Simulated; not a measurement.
A first try at an atomisation energy of C2H4AlCl, SMILES Cl[CH]1[CH2][AlH]1, using the DFT code, driven from Python.

Run as a notebook:

```python
from collections import Counter

import dft as az


def single_point(molecule, charge=0, unpaired=0):
    calc = molecule.calculation().basis(gaussian='6-31G*').functional('r2scan')
    if charge:
        calc = calc.charge(charge)
    if unpaired:
        calc = calc.spin('collinear', total=unpaired)
    return calc.run(threads=1, backend='cpu').report['free_energy_ev']
```

```python
system = (
    az.Crystal.molecule()
    .atom('Cl', (-1.8604, 1.0743, 0.0567))
    .atom('C', (-0.4002, 0.4573, -0.6278))
    .atom('C', (0.7049, 0.3869, 0.3735))
    .atom('Al', (0.0526, -1.3916, -0.0513))
    .atom('H', (-0.0897, 0.7731, -1.6627))
    .atom('H', (0.4971, 0.8001, 1.3939))
    .atom('H', (1.7653, 0.6023, -0.0379))
    .atom('H', (-1.5604, 1.0743, 0.0567))
)
```

```python
# Hund ground states
unpaired = {'Cl': 1, 'C': 2, 'Al': 1, 'H': 1}
counts = Counter(site.symbol for site in system.cartesian_sites)
atom_energy = {s: single_point(az.Crystal.molecule().atom(s, (0, 0, 0)), 0, unpaired[s]) for s in counts}
whole = single_point(system, 0, 0)
for s, e in atom_energy.items():
    print(f'{s:2s} x{counts[s]}  {e:14.5f} eV')
print(f'C2H4AlCl: {whole:.5f} eV')
split = sum(counts[s] * e for s, e in atom_energy.items()) - whole
print(f'atomisation energy (no zero-point term): {96.485332 * split:.1f} kJ/mol, {split / sum(counts.values()):.3f} eV an atom')
```

    Cl x1    -12519.61458 eV
    C  x2     -1029.12978 eV
    Al x1     -6593.64860 eV
    H  x4       -13.55744 eV
    C2H4AlCl: -21036.14958 eV
    atomisation energy (no zero-point term): -18293.9 kJ/mol, -23.700 eV an atom

The session ran to its end, but the result can't be trusted. Why?

The fault: two atoms almost overlap. The change:

```diff
--- before
+++ after
@@
     .atom('H', (1.7653, 0.6023, -0.0379))
-    .atom('H', (-1.5604, 1.0743, 0.0567))
+    .atom('H', (-0.5774, -2.7596, 0.4999))
 )
```

Notebook, run cell by cell (the value of a cell's last expression is shown):

(earlier cells as before)

In [2]:
```python
system = (
    az.Crystal.molecule()
    .atom('Cl', (-1.8604, 1.0743, 0.0567))
    .atom('C', (-0.4002, 0.4573, -0.6278))
    .atom('C', (0.7049, 0.3869, 0.3735))
    .atom('Al', (0.0526, -1.3916, -0.0513))
    .atom('H', (-0.0897, 0.7731, -1.6627))
    .atom('H', (0.4971, 0.8001, 1.3939))
    .atom('H', (1.7653, 0.6023, -0.0379))
    .atom('H', (-0.5774, -2.7596, 0.4999))
)
```

In [3]:
```python
# Hund ground states
unpaired = {'Cl': 1, 'C': 2, 'Al': 1, 'H': 1}
counts = Counter(site.symbol for site in system.cartesian_sites)
atom_energy = {s: single_point(az.Crystal.molecule().atom(s, (0, 0, 0)), 0, unpaired[s]) for s in counts}
whole = single_point(system, 0, 0)
for s, e in atom_energy.items():
    print(f'{s:2s} x{counts[s]}  {e:14.5f} eV')
print(f'C2H4AlCl: {whole:.5f} eV')
split = sum(counts[s] * e for s, e in atom_energy.items()) - whole
print(f'atomisation energy (no zero-point term): {96.485332 * split:.1f} kJ/mol, {split / sum(counts.values()):.3f} eV an atom')
```
```text
Cl x1    -12519.61458 eV
C  x2     -1029.12978 eV
Al x1     -6593.64860 eV
H  x4       -13.55744 eV
C2H4AlCl: -21252.38840 eV
atomisation energy (no zero-point term): 2570.0 kJ/mol, 3.329 eV an atom
```

What to keep in mind:
- Total energies depend on the basis set; only differences at equal settings carry meaning.
- The geometry is a force-field or estimated start, not a minimum of this method, and the basis set is short of its limit. All parts are taken at fixed geometry, without zero-point energy.
- It ran for 11 s on 1 thread of Arm Neoverse V1, on a shared host, peak memory 0.19 GiB.
